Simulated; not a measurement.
# Sc3GaN4: one candidate of a structure search, part 2 of 3

The task: take a trial cell of Sc3GaN4 to zero force and stress.

DFT PBE, scalar-relativistic, plane waves, PAW.

## 4. A loose first relaxation

File input.yaml:

```yaml
crystal:
  lattice:
    - [4.86362484, 0.0, 0.0]
    - [0.0, 4.86362484, 0.0]
    - [0.0, 0.0, 4.86362484]
  atoms:
    - { symbol: Sc, position: [0.5, 0.0, 0.5] }
    - { symbol: Sc, position: [0.0, 0.5, 0.5] }
    - { symbol: Sc, position: [0.5, 0.5, 0.0] }
    - { symbol: Ga, position: [0.0, 0.0, 0.0] }
    - { symbol: "N", position: [0.5, 0.5, 0.5] }
    - { symbol: "N", position: [0.0, 0.5, 0.0] }
    - { symbol: "N", position: [0.5, 0.0, 0.0] }
    - { symbol: "N", position: [0.0, 0.0, 0.5] }
basis:
  ecutwfc: 420
kpoints:
  mp_grid: { grid: [4, 4, 4] }
hamiltonian:
  xc: pbe
scf:
  occupations: { method: gaussian, width: 0.1 }
  lower_state_search: "off"
output:
  forces: true
  stress: true
  eigenvalues: true
relax:
  adjacent_minimum: "off"
  f_tol: 0.04
  max_steps: 70
  cell: { stress_tol: 0.4 }
```

Command:

```console
$ dft run input.yaml --threads 1 --pin off --max-ram 2560MiB --backend cpu --events-out ev --progress --plain --runs-dir out
```

The log of the run:

```text
Warning: RAYON_NUM_THREADS=1 ignored (pool sized by the plan → 1); use --threads N
Engine: dft, x86_64-unknown-linux-gnu
Pseudopotentials: kind: paw
Pseudopotential: Sc, paw, valence charge 11, recommended cutoff 420 eV (normal), Sc.paw
Pseudopotential: Ga, paw, valence charge 13, recommended cutoff 420 eV (normal), Ga.paw
Pseudopotential: N, paw, valence charge 5, recommended cutoff 420 eV (normal), N.paw
Functional definition: PBE
  parameter kappa = 0.804
  parameter beta = 0.06672455060314922
  exchange = pbe_x(kappa = kappa, mu = beta*pi^2/3)
  correlation = pbe_c(beta = beta)
Crystal: 8 atoms, lattice volume = 115.048 Å³
Basis set: ecut = 420 eV, 2301 PW (Γ), exchange–correlation on 72×72×72 points (8 copies of the dense FFT grid, shifted against one another)
Bands: 41, of which v1, the nominal top of the filled ones, is band 33 counted from 1 (32 counted from 0)
Symmetry: 48 space group operations
Space group: Pm-3m (ITA 221), of the structure as read, at distance tolerance 4.9e-5 Å
k-points: 10 of 64
Non-local potential: Sc, projectors of the file, l = 0: 3, l = 1: 2, l = 2: 3, l = 3: 1
Non-local potential: Ga, projectors of the file, l = 0: 2, l = 1: 2, l = 2: 3, l = 3: 1
Non-local potential: N, projectors of the file, l = 0: 2, l = 1: 2, l = 2: 1
PAW form: soft (Blöchl's): semilocal exchange-correlation on the pseudo side does not see the compensation charge
PAW one-centre angular grid: Sc, 590 points (default); XC on 64 Gauss nodes
PAW one-centre angular grid: Ga, 590 points (default); XC on 64 Gauss nodes
PAW one-centre angular grid: N, 110 points (default); XC on 64 Gauss nodes
Initial density: superposition of atomic densities (neutral atoms: chi_scale 0, normalization atom), corrected by the library's trained network
Initial wavefunctions: pseudopotential atomic-orbital guess
Functional: x = pbe(κ = 0.804, μ = 0.2195149727645171), c = pbe(β = 0.06672455060314922)
SCF iter   1: F=—  HF=-11734.560415 eV  |F-HF|=—  |Δ(HF+E_count)|=         —  Δρ=2.44e-3  dr2=8.54e-3  ethr=1.77e-3  ⟨swp⟩=4.4  Hψ=1495  notcnv=0
preconditioner: auto → Resta (q_TF=auto, 2.487 Å⁻¹)  ε∞=6.2  [insulator: Δε(μ)=0.510 eV  Ē_g=9.882 eV  σ=0.100 eV  W_gap=0.67  n_scr=26 (ndim 8)  ℏωp=22.4 eV  f_vac=0.000  D(μ)=0.48/eV (n_scr^D=0)  ε∞_Penn≈6.2]
SCF iter   2: F=—  HF=-11734.558571 eV  |F-HF|=—  |Δ(HF+E_count)|=   1.84e-3  Δρ=9.92e-4  dr2=7.61e-4  ethr=1.29e-5  ⟨swp⟩=2.0  Hψ=640  notcnv=0
SCF iter   3: F=—  HF=-11734.558586 eV  |F-HF|=—  |Δ(HF+E_count)|=   1.44e-5  Δρ=4.01e-4  dr2=9.50e-5  ethr=1.15e-6  ⟨swp⟩=2.0  Hψ=537  notcnv=0
SCF iter   4: F=—  HF=-11734.558970 eV  |F-HF|=—  |Δ(HF+E_count)|=   3.84e-4  Δρ=1.25e-4  dr2=1.48e-5  ethr=1.44e-7  ⟨swp⟩=2.0  Hψ=706  notcnv=0
SCF iter   5: F=—  HF=-11734.558971 eV  |F-HF|=—  |Δ(HF+E_count)|=   1.53e-6  Δρ=4.27e-5  dr2=2.08e-6  ethr=2.25e-8  ⟨swp⟩=2.0  Hψ=581  notcnv=0
SCF iter   6: F=—  HF=-11734.558973 eV  |F-HF|=—  |Δ(HF+E_count)|=   1.16e-6  Δρ=1.67e-5  dr2=2.98e-7  ethr=3.15e-9  ⟨swp⟩=2.0  Hψ=515  notcnv=0
SCF iter   7: F=-11734.558973 eV  HF=-11734.558973 eV  |F-HF|=5.60e-9  |Δ(HF+E_count)|=   3.85e-8  Δρ=5.85e-6  dr2=3.47e-8  ethr=1.52e-10  ⟨swp⟩=8.8  Hψ=1535  notcnv=0
SCF 1 converged in 7 iterations: F = -11734.558973 eV  dr2 = 3.47e-8
relax step   1: F+E_penalty+E_count = -11734.55897265 eV  Δ(F+E_penalty+E_count) = +0.000e0 eV  max|allowed force component| = 3.648e-29 eV/Å  Δτ_max = 0.0000 Å  P = -28.332 GPa  Ω = 115.048 Å³  (7 SCF iters, dr2 threshold 1.00e-7 eV, accepted)
Crystal: 8 atoms, lattice volume = 99.029 Å³
Basis set: ecut = 420 eV, 1935 PW (Γ), exchange–correlation on 72×72×72 points (8 copies of the dense FFT grid, shifted against one another)
Initial density: handed on by an earlier stage of this run
Initial wavefunctions: those handed on with the density
iter 1 solved again at ethr=6.45e-4 eV; its pass at ethr=3.10e-3 eV (dr2=4.26e-1 eV) is discarded
SCF iter   1: F=—  HF=-11737.000273 eV  |F-HF|=—  |Δ(HF+E_count)|=         —  Δρ=1.80e-2  dr2=4.27e-1  ethr=6.45e-4  ⟨swp⟩=1.0  Hψ=2064  notcnv=0
preconditioner: auto → Resta (q_TF=auto, 2.550 Å⁻¹)  ε∞=4.1  [insulator: Δε(μ)=0.872 eV  Ē_g=16.517 eV  σ=0.100 eV  W_gap=0.67  n_scr=26 (ndim 8)  ℏωp=28.9 eV  f_vac=0.000  D(μ)=0.48/eV (n_scr^D=0)  ε∞_Penn≈4.1]
SCF iter   2: F=—  HF=-11736.907326 eV  |F-HF|=—  |Δ(HF+E_count)|=   9.29e-2  Δρ=7.59e-3  dr2=7.36e-2  ethr=6.45e-4  ⟨swp⟩=2.2  Hψ=636  notcnv=0
SCF iter   3: F=—  HF=-11736.893009 eV  |F-HF|=—  |Δ(HF+E_count)|=   1.43e-2  Δρ=3.14e-3  dr2=1.81e-2  ethr=1.12e-4  ⟨swp⟩=2.1  Hψ=632  notcnv=0  defer=31
SCF iter   4: F=—  HF=-11736.889629 eV  |F-HF|=—  |Δ(HF+E_count)|=   3.38e-3  Δρ=1.66e-3  dr2=4.40e-3  ethr=2.75e-5  ⟨swp⟩=2.0  Hψ=466  notcnv=0  defer=31
SCF iter   5: F=—  HF=-11736.888709 eV  |F-HF|=—  |Δ(HF+E_count)|=   9.21e-4  Δρ=5.41e-4  dr2=4.84e-4  ethr=6.67e-6  ⟨swp⟩=2.0  Hψ=531  notcnv=0  defer=31
SCF iter   6: F=—  HF=-11736.889023 eV  |F-HF|=—  |Δ(HF+E_count)|=   3.14e-4  Δρ=1.33e-4  dr2=1.55e-5  ethr=7.33e-7  ⟨swp⟩=2.0  Hψ=523  notcnv=0  defer=31
SCF iter   7: F=—  HF=-11736.889032 eV  |F-HF|=—  |Δ(HF+E_count)|=   9.40e-6  Δρ=3.33e-5  dr2=9.21e-7  ethr=2.35e-8  ⟨swp⟩=2.0  Hψ=582  notcnv=0  defer=31
SCF iter   8: F=-11736.889032 eV  HF=-11736.889032 eV  |F-HF|=2.45e-8  |Δ(HF+E_count)|=   3.11e-7  Δρ=9.07e-6  dr2=4.61e-8  ethr=1.21e-9  ⟨swp⟩=9.0  Hψ=1645  notcnv=0
SCF 2 converged in 8 iterations: F = -11736.889032 eV  dr2 = 4.61e-8
relax step   2: F+E_penalty+E_count = -11736.88903185 eV  Δ(F+E_penalty+E_count) = -2.330e0 eV  max|allowed force component| = 1.110e-28 eV/Å  Δτ_max = 0.0000 Å  P = -15.564 GPa  Ω = 99.029 Å³  energy of the carried Pulay correction = +3.407e-2 eV  (8 SCF iters, dr2 threshold 8.00e-7 eV, accepted)
Crystal: 8 atoms, lattice volume = 84.729 Å³
Basis set: ecut = 420 eV, 1647 PW (Γ), exchange–correlation on 72×72×72 points (8 copies of the dense FFT grid, shifted against one another)
iter 1 solved again at ethr=9.12e-4 eV; its pass at ethr=3.10e-3 eV (dr2=6.02e-1 eV) is discarded
SCF iter   1: F=—  HF=-11737.410242 eV  |F-HF|=—  |Δ(HF+E_count)|=         —  Δρ=2.42e-2  dr2=6.03e-1  ethr=9.12e-4  ⟨swp⟩=1.0  Hψ=2108  notcnv=0
preconditioner: auto → Resta (q_TF=auto, 2.617 Å⁻¹)  ε∞=4.4  [insulator: Δε(μ)=0.410 eV  Ē_g=17.069 eV  σ=0.100 eV  W_gap=1.00  n_scr=26 (ndim 8)  ℏωp=31.2 eV  f_vac=0.000  D(μ)=0.01/eV (n_scr^D=0)  ε∞_Penn≈4.4]
SCF iter   2: F=—  HF=-11737.267222 eV  |F-HF|=—  |Δ(HF+E_count)|=   1.43e-1  Δρ=8.12e-3  dr2=7.14e-2  ethr=9.12e-4  ⟨swp⟩=2.3  Hψ=649  notcnv=0
SCF iter   3: F=—  HF=-11737.251536 eV  |F-HF|=—  |Δ(HF+E_count)|=   1.57e-2  Δρ=3.45e-3  dr2=1.79e-2  ethr=1.08e-4  ⟨swp⟩=2.3  Hψ=643  notcnv=0  defer=25
SCF iter   4: F=—  HF=-11737.247344 eV  |F-HF|=—  |Δ(HF+E_count)|=   4.19e-3  Δρ=1.19e-3  dr2=1.34e-3  ethr=2.71e-5  ⟨swp⟩=2.0  Hψ=523  notcnv=0  defer=25
SCF iter   5: F=—  HF=-11737.247212 eV  |F-HF|=—  |Δ(HF+E_count)|=   1.32e-4  Δρ=4.50e-4  dr2=1.95e-4  ethr=2.02e-6  ⟨swp⟩=2.0  Hψ=595  notcnv=0  defer=25
SCF iter   6: F=—  HF=-11737.247363 eV  |F-HF|=—  |Δ(HF+E_count)|=   1.52e-4  Δρ=1.08e-4  dr2=7.32e-6  ethr=2.95e-7  ⟨swp⟩=2.0  Hψ=597  notcnv=0  defer=25
SCF iter   7: F=-11737.247368 eV  HF=-11737.247368 eV  |F-HF|=1.85e-7  |Δ(HF+E_count)|=   4.39e-6  Δρ=1.89e-5  dr2=3.01e-7  ethr=1.21e-9  ⟨swp⟩=8.9  Hψ=1712  notcnv=0
SCF 3 converged in 7 iterations: F = -11737.247368 eV  dr2 = 3.01e-7
relax step   3: F+E_penalty+E_count = -11737.24736767 eV  Δ(F+E_penalty+E_count) = -3.583e-1 eV  max|allowed force component| = 9.844e-30 eV/Å  Δτ_max = 0.0000 Å  P = +12.135 GPa  Ω = 84.729 Å³  energy of the carried Pulay correction = +6.912e-2 eV  (7 SCF iters, dr2 threshold 8.00e-7 eV, accepted)
Crystal: 8 atoms, lattice volume = 90.451 Å³
Basis set: ecut = 420 eV, 1791 PW (Γ), exchange–correlation on 72×72×72 points (8 copies of the dense FFT grid, shifted against one another)
iter 1 solved again at ethr=2.02e-4 eV; its pass at ethr=3.10e-3 eV (dr2=1.33e-1 eV) is discarded
SCF iter   1: F=—  HF=-11737.438943 eV  |F-HF|=—  |Δ(HF+E_count)|=         —  Δρ=1.10e-2  dr2=1.34e-1  ethr=2.02e-4  ⟨swp⟩=1.0  Hψ=2071  notcnv=0
preconditioner: auto → Resta (q_TF=auto, 2.589 Å⁻¹)  ε∞=4.2  [insulator: Δε(μ)=0.513 eV  Ē_g=16.897 eV  σ=0.100 eV  W_gap=0.67  n_scr=26 (ndim 8)  ℏωp=30.2 eV  f_vac=0.000  D(μ)=0.48/eV (n_scr^D=0)  ε∞_Penn≈4.2]
SCF iter   2: F=—  HF=-11737.408523 eV  |F-HF|=—  |Δ(HF+E_count)|=   3.04e-2  Δρ=3.78e-3  dr2=1.70e-2  ethr=2.02e-4  ⟨swp⟩=2.0  Hψ=614  notcnv=0
SCF iter   3: F=—  HF=-11737.404913 eV  |F-HF|=—  |Δ(HF+E_count)|=   3.61e-3  Δρ=1.61e-3  dr2=4.38e-3  ethr=2.57e-5  ⟨swp⟩=2.0  Hψ=534  notcnv=0
SCF iter   4: F=—  HF=-11737.404056 eV  |F-HF|=—  |Δ(HF+E_count)|=   8.57e-4  Δρ=8.75e-4  dr2=9.94e-4  ethr=6.64e-6  ⟨swp⟩=2.0  Hψ=493  notcnv=0
SCF iter   5: F=—  HF=-11737.403831 eV  |F-HF|=—  |Δ(HF+E_count)|=   2.25e-4  Δρ=2.59e-4  dr2=9.91e-5  ethr=1.51e-6  ⟨swp⟩=2.0  Hψ=560  notcnv=0
SCF iter   6: F=—  HF=-11737.404091 eV  |F-HF|=—  |Δ(HF+E_count)|=   2.60e-4  Δρ=6.12e-5  dr2=2.78e-6  ethr=1.50e-7  ⟨swp⟩=2.0  Hψ=550  notcnv=0
SCF iter   7: F=-11737.404092 eV  HF=-11737.404093 eV  |F-HF|=6.93e-7  |Δ(HF+E_count)|=   1.96e-6  Δρ=2.03e-5  dr2=3.17e-7  ethr=1.21e-9  ⟨swp⟩=6.7  Hψ=1691  notcnv=0
SCF 4 converged in 7 iterations: F = -11737.404092 eV  dr2 = 3.17e-7
relax step   4: F+E_penalty+E_count = -11737.40409239 eV  Δ(F+E_penalty+E_count) = -1.567e-1 eV  max|allowed force component| = 8.620e-30 eV/Å  Δτ_max = 0.0000 Å  P = -1.764 GPa  Ω = 90.451 Å³  energy of the carried Pulay correction = +5.451e-2 eV  (7 SCF iters, dr2 threshold 8.00e-7 eV, accepted)
Crystal: 8 atoms, lattice volume = 89.613 Å³
Basis set: ecut = 420 eV, 1743 PW (Γ), exchange–correlation on 72×72×72 points (8 copies of the dense FFT grid, shifted against one another)
iter 1 solved again at ethr=3.73e-6 eV; its pass at ethr=3.10e-3 eV (dr2=2.46e-3 eV) is discarded
SCF iter   1: F=—  HF=-11737.411247 eV  |F-HF|=—  |Δ(HF+E_count)|=         —  Δρ=1.47e-3  dr2=2.37e-3  ethr=3.73e-6  ⟨swp⟩=2.2  Hψ=1983  notcnv=0
preconditioner: auto → Resta (q_TF=auto, 2.593 Å⁻¹)  ε∞=4.2  [insulator: Δε(μ)=0.621 eV  Ē_g=16.908 eV  σ=0.100 eV  W_gap=0.67  n_scr=26 (ndim 8)  ℏωp=30.4 eV  f_vac=0.000  D(μ)=0.48/eV (n_scr^D=0)  ε∞_Penn≈4.2]
SCF iter   2: F=—  HF=-11737.410700 eV  |F-HF|=—  |Δ(HF+E_count)|=   5.46e-4  Δρ=5.09e-4  dr2=3.09e-4  ethr=3.59e-6  ⟨swp⟩=2.0  Hψ=563  notcnv=0
SCF iter   3: F=—  HF=-11737.410874 eV  |F-HF|=—  |Δ(HF+E_count)|=   1.73e-4  Δρ=2.22e-4  dr2=8.12e-5  ethr=4.68e-7  ⟨swp⟩=2.0  Hψ=535  notcnv=0
SCF iter   4: F=—  HF=-11737.410854 eV  |F-HF|=—  |Δ(HF+E_count)|=   1.92e-5  Δρ=9.29e-5  dr2=1.06e-5  ethr=1.23e-7  ⟨swp⟩=2.0  Hψ=533  notcnv=0
SCF iter   5: F=—  HF=-11737.410852 eV  |F-HF|=—  |Δ(HF+E_count)|=   2.12e-6  Δρ=3.24e-5  dr2=1.30e-6  ethr=1.61e-8  ⟨swp⟩=2.0  Hψ=606  notcnv=0
SCF iter   6: F=-11737.410852 eV  HF=-11737.410852 eV  |F-HF|=1.85e-8  |Δ(HF+E_count)|=   1.31e-7  Δρ=7.89e-6  dr2=4.16e-8  ethr=1.21e-9  ⟨swp⟩=5.3  Hψ=1431  notcnv=0
SCF 5 converged in 6 iterations: F = -11737.410852 eV  dr2 = 4.16e-8
relax step   5: F+E_penalty+E_count = -11737.41085225 eV  Δ(F+E_penalty+E_count) = -6.760e-3 eV  max|allowed force component| = 1.374e-29 eV/Å  Δτ_max = 0.0000 Å  P = -0.007 GPa  Ω = 89.613 Å³  energy of the carried Pulay correction = +5.660e-2 eV  (6 SCF iters, dr2 threshold 8.00e-7 eV, accepted)
Basis set: ecut = 420 eV, 1743 PW (Γ), exchange–correlation on 60×60×60 points (8 copies of the dense FFT grid, shifted against one another)
Initial wavefunctions: pseudopotential atomic-orbital guess (no wavefunctions were taken with the density)
iter 1 solved again at ethr=7.70e-8 eV; its pass at ethr=3.10e-3 eV (dr2=5.08e-5 eV) is discarded
SCF iter   1: F=—  HF=-11737.391548 eV  |F-HF|=—  |Δ(HF+E_count)|=         —  Δρ=6.37e-4  dr2=5.43e-5  ethr=7.70e-8  ⟨swp⟩=3.2  Hψ=2389  notcnv=0
preconditioner: auto → Resta (q_TF=auto, 2.593 Å⁻¹)  ε∞=4.2  [insulator: Δε(μ)=0.605 eV  Ē_g=16.911 eV  σ=0.100 eV  W_gap=0.67  n_scr=26 (ndim 8)  ℏωp=30.4 eV  f_vac=0.000  D(μ)=0.48/eV (n_scr^D=0)  ε∞_Penn≈4.2]
SCF iter   2: F=—  HF=-11737.391646 eV  |F-HF|=—  |Δ(HF+E_count)|=   9.82e-5  Δρ=3.69e-4  dr2=3.10e-5  ethr=7.70e-8  ⟨swp⟩=2.0  Hψ=621  notcnv=0
SCF iter   3: F=—  HF=-11737.390410 eV  |F-HF|=—  |Δ(HF+E_count)|=   1.24e-3  Δρ=1.32e-4  dr2=5.16e-6  ethr=4.70e-8  ⟨swp⟩=2.0  Hψ=711  notcnv=0
SCF iter   4: F=—  HF=-11737.390406 eV  |F-HF|=—  |Δ(HF+E_count)|=   3.86e-6  Δρ=1.83e-5  dr2=1.56e-7  ethr=7.81e-9  ⟨swp⟩=2.0  Hψ=621  notcnv=0
SCF iter   5: F=—  HF=-11737.390406 eV  |F-HF|=—  |Δ(HF+E_count)|=   2.54e-8  Δρ=7.53e-6  dr2=3.27e-8  ethr=2.36e-10  ⟨swp⟩=2.0  Hψ=617  notcnv=0
SCF iter   6: F=—  HF=-11737.390406 eV  |F-HF|=—  |Δ(HF+E_count)|=   2.56e-8  Δρ=2.94e-6  dr2=4.44e-9  ethr=7.76e-12  ⟨swp⟩=2.6  Hψ=1451  notcnv=0
SCF iter   7: F=-11737.390406 eV  HF=-11737.390406 eV  |F-HF|=5.75e-10  |Δ(HF+E_count)|=   3.87e-9  Δρ=1.30e-6  dr2=1.11e-9  ethr=6.72e-12  ⟨swp⟩=4.0  Hψ=1154  notcnv=0
SCF 6 converged in 7 iterations: F = -11737.390406 eV  dr2 = 1.11e-9
relax step   6: F+E_penalty+E_count = -11737.39040604 eV  Δ(F+E_penalty+E_count) = +2.045e-2 eV  max|allowed force component| = 7.692e-30 eV/Å  Δτ_max = 0.0000 Å  P = -0.369 GPa  Ω = 89.613 Å³  stress off target by 3.69e-1 GPa  SCF on the basis re-selected at this cell (its energy is not comparable with the rows above)  (7 SCF iters)
basis re-selected at this cell: Δ(F+E_penalty+E_count) = +2.045e-2 eV, ΔP = -0.362 GPa vs the last step (what re-selecting the basis moved, of the pressure what is left beyond the Pulay correction that the steps carried, after the strain that the cell walked since its last selection, with what the two solves' SCF thresholds leave and, on support functions, any second-order correction that the steps lacked; it is no measure of the basis error at this ecutwfc). The dense FFT grid was sized anew with the basis: this SCF ran on 30×30×30 points, the steps before it on 36×36×36, so part of this shift can come from that change (see relax.cell in the input reference). This SCF's stress stands 3.69e-1 GPa from its target on what of the cell is left free (relax.cell.stress_tol is 4.00e-1 GPa) and its largest allowed force component is 7.69e-30 eV/Å (relax.f_tol is 4.00e-2 eV/Å): within both
SCF converged after 7 iterations
Free energy (F): -11737.390406 eV
Harris-Foulkes:  -11737.390406 eV  (|F-HF|=5.75e-10)
Internal energy: -11737.387996 eV  (E = F + TS)
E sigma→0 (E₀):  -11737.389201 eV
Entropy (-TS):   -0.002410 eV (-0.301 meV/atom)
Fermi energy:    12.335620 eV
--- Per-component energies (eV) ---
  E_band       = -273.732395
  E_kinetic    = 1428.592292
  E_local      = -4175.812484  (includes V_loc(G=0)·N_el)
  E_nonlocal   = 850.935921
  E_hartree    = 1612.058678
  E_xc         = -628.381534
  E_vxc        = -759.452956  (∫ρ·V_xc dr)
  E_paw        = -5367.484250  (= ΣΔE_a)
  E_vpaw       = -842.112550  (= ΣTr[D̂ρ^β])
  E_aug_tail   = 0.000294  (compensation charges beyond the density's cutoff)
  E_ewald      = -5457.296912
  E_smearing   = -0.002410  (= −TS)
  E_closure    = -0.000000  (closes the sum)
  Σ components = -11737.390406   (vs F -11737.390406, Δ=0.00e0)
--- Forces (eV/Å), atoms counted from 1 ---
  atom   1  Sc     0.00000000     0.00000000    -0.00000000
  atom   2  Sc     0.00000000     0.00000000    -0.00000000
  atom   3  Sc     0.00000000     0.00000000     0.00000000
  atom   4  Ga    -0.00000000    -0.00000000    -0.00000000
  atom   5  N     -0.00000000    -0.00000000     0.00000000
  atom   6  N      0.00000000    -0.00000000    -0.00000000
  atom   7  N     -0.00000000    -0.00000000    -0.00000000
  atom   8  N     -0.00000000    -0.00000000     0.00000000
  max |Σ_I F_I| component: 8.94e-30 eV/Å
--- Stress (GPa, compression-positive) ---
       -0.368928      -0.000000       0.000000
       -0.000000      -0.368928       0.000000
        0.000000       0.000000      -0.368928
  P = ⅓ Tr σ = -0.3689 GPa (-3.689 kbar)
--- Band table (eV; the first three rows and the last of 10) ---
  k-point 0: bands = ["-35.8991", "-35.7987", "-35.7987", "-14.7505", "-14.7505", "-14.7505", "-14.5035", "-14.5035", "-14.5035", "-14.3421", "-14.3421", "-14.3421", "-2.6077", "-2.6077", "-2.4063", "-2.1312", "-2.1312", "-2.1312", "-0.8929", "0.0504", "0.0504", "7.9973", "7.9973", "7.9973", "10.7902", "10.7902", "10.7902", "11.4715", "11.4715", "11.4715", "11.7590", "12.3052", "12.3052", "12.3052", "12.9110", "12.9110", "12.9110", "15.6750", "15.6750", "15.6750", "16.3822"]
  k-point 1: bands = ["-35.8862", "-35.8114", "-35.7985", "-14.7173", "-14.7173", "-14.7112", "-14.5197", "-14.5154", "-14.5154", "-14.4207", "-14.3636", "-14.3636", "-2.5681", "-2.5176", "-2.1317", "-2.1317", "-2.1309", "-2.0567", "-0.7335", "-0.2930", "0.2107", "7.7786", "8.0181", "8.0181", "9.7237", "10.2947", "10.2947", "10.5077", "10.5365", "11.2454", "11.2454", "11.9388", "11.9388", "13.1043", "13.7867", "14.2834", "14.2834", "15.3374", "16.2599", "16.2599", "16.4754"]
  k-point 2: bands = ["-35.8654", "-35.8320", "-35.7983", "-14.6719", "-14.6719", "-14.6161", "-14.5548", "-14.5399", "-14.5399", "-14.5358", "-14.3848", "-14.3848", "-2.5312", "-2.4297", "-2.1323", "-2.1323", "-2.1306", "-1.2210", "-1.1894", "-0.4954", "0.3884", "7.9378", "8.0429", "8.0429", "8.8252", "9.3353", "9.7095", "9.9028", "9.9028", "11.1840", "11.1840", "11.6977", "11.6977", "13.3676", "14.9364", "15.7814", "15.9731", "15.9731", "16.4477", "16.4477", "16.5686"]
  k-point 9: bands = ["-35.8309", "-35.8309", "-35.8309", "-14.9841", "-14.7915", "-14.7915", "-14.7915", "-14.3428", "-14.3428", "-14.3428", "-14.3223", "-14.3223", "-2.2131", "-2.2131", "-2.1473", "-2.1473", "-2.1473", "-0.2473", "-0.2473", "-0.2473", "0.2125", "3.9257", "7.5988", "7.5988", "7.5988", "9.6499", "9.6499", "9.6499", "9.8151", "9.8151", "9.8151", "11.5416", "11.5416", "16.3588", "17.1085", "17.1085", "17.1085", "17.1425", "17.1425", "17.1425", "17.2840"]
--- Relaxed structure (5 steps of the walk, 5 accepted, 1 SCFs on fresh bases) ---
  F+E_penalty+E_count = -11737.39040604 eV   max|allowed force component| = 7.692e-30 eV/Å   (the final SCF, on the basis selected at the relaxed cell)
  cell:  # Å, volume = 89.6127 Å³
    - [4.474966448521864, 4.0865826007466654e-33, -9.950638046000717e-34]
    - [5.0816464053467375e-33, 4.474966448521864, -1.2839532962581574e-34]
    - [3.2098832406453924e-35, -1.2839532962581574e-34, 4.474966448521864]
  atoms:
    - { symbol: Sc, position: [0.5, -2.2532475611961246e-46, 0.5] }
    - { symbol: Sc, position: [-4.219861152970187e-46, 0.5, 0.5] }
    - { symbol: Sc, position: [0.5, 0.5, -2.0077808502212574e-47] }
    - { symbol: Ga, position: [1.08442897388071e-46, -7.375289378036267e-47, -2.3071959141591756e-47] }
    - { symbol: N, position: [0.5, 0.5, 0.5] }
    - { symbol: N, position: [1.1144359735200419e-46, 0.5, 1.594571426041004e-47] }
    - { symbol: N, position: [0.5, -1.7353726709686608e-46, -2.606480145281909e-47] }
    - { symbol: N, position: [7.09271571117166e-47, -2.440742005609092e-46, 0.5] }
```

Run time: 13 s. Hardware: 1 thread of Intel Xeon 6975P-C (Granite Rapids), shared host; peak memory 0.44 GiB.

Relaxation path:

| step | energy from step 1 (eV/cell) | largest force component (eV/Å) | pressure (GPa) | volume (Å³) |
| --- | --- | --- | --- | --- |
| 1 | 0.0000 | 0.0000 | -28.33 | 115.05 |
| 2 | -2.3301 | 0.0000 | -15.56 | 99.03 |
| 3 | -2.6884 | 0.0000 | 12.14 | 84.73 |
| 4 | -2.8451 | 0.0000 | -1.76 | 90.45 |
| 5 | -2.8519 | 0.0000 | -0.01 | 89.61 |
| 6 | -2.8314 | 0.0000 | -0.37 | 89.61 |

Step 1 is the start. Step 6 repeats the geometry before it on a plane-wave basis chosen anew for that cell, so its energy need not be comparable with the rows above.

|  | before | after | change |
| --- | --- | --- | --- |
| a (Å) | 4.864 | 4.475 | -8.0 % |
| b (Å) | 4.864 | 4.475 | -8.0 % |
| c (Å) | 4.864 | 4.475 | -8.0 % |
| volume (Å³/atom) | 14.38 | 11.20 | -22.1 % |
| shortest distance (Å) | 2.432 | 2.237 | -8.0 % |
| space group (0.01 Å) | Pm-3m | Pm-3m | same |

The run keeps the 48 symmetry operations of the start, so it could not have lowered the symmetry.

(Part 2 of 3 ends here.)
